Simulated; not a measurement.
# ZrN: the cost of one run

Method: DFT LDA, scalar-relativistic, plane waves, PAW.

15 further runs of the same task are left out: 15 set aside as unsound or not needed.

**1. The structure to begin with**

Symmetry: P6_3/mmc, No. 194, hexagonal system. The conventional cell has a = 3.187 Å, b = 3.187 Å, c = 5.490 Å, α = 90.00°, β = 90.00°, γ = 120.00°. Zr (site symmetry -6m2) is surrounded by 6 N at 2.30 Å. N (site symmetry -3m) has 6 Zr at 2.30 Å as nearest neighbours.

As a file:

```
CELL_PARAMETERS angstrom
3.18725 0.00000 0.00000
-1.59362 2.76024 0.00000
0.00000 0.00000 5.49017
ATOMIC_POSITIONS crystal
Zr 0.33333 0.66667 0.25000
Zr 0.66667 0.33333 0.75000
N 0.00000 0.00000 0.00000
N 0.00000 0.00000 0.50000
```

Source of the structure: the Materials Project (structure only).

**6. The grid**

The energy is mapped over the lattice constants a and c of the conventional cell.

First coordinate, lattice constant a (and b): 7 values from 2.986 to 3.300 Å. Second coordinate, lattice constant c: 7 values from 4.759 to 6.057 Å.

Nothing else is relaxed (symmetry fixes all fractional coordinates). Energies count from the relaxed crystal. Points are written as (first, second).

(The set-up runs are not shown.)

**7. The run at (3.091 Å, 5.192 Å)**

Input file input.yaml:

```yaml
crystal:
  lattice:
    - [3.0908, 0.0, 0.0]
    - [-1.5454, 2.676711318, 0.0]
    - [0.0, 0.0, 5.1917]
  atoms:
    - { symbol: Zr, position: [0.3333333333, 0.6666666667, 0.25] }
    - { symbol: Zr, position: [0.6666666667, 0.3333333333, 0.75] }
    - { symbol: "N", position: [0.0, 0.0, 0.0] }
    - { symbol: "N", position: [0.0, 0.0, 0.5] }
basis:
  ecutwfc: 520.0
kpoints:
  mp_grid: { grid: [15, 15, 8] }
hamiltonian:
  xc: lda
  pseudopotentials: { kind: paw, paw: { folder: soft_1 } }
scf:
  occupations: { method: gaussian, width: 0.15 }
output:
  forces: true
  stress: true
  eigenvalues: true
```

Run with:

```sh
> dft run input.yaml --threads 2 --pin off --max-ram 4096MiB --backend cpu --events-out ev --progress --plain --runs-dir out
```

Q: Estimate wall time and peak memory on 2 threads of Arm Neoverse N1, shared host.

About 7.3 s, with a peak of 0.39 GiB.
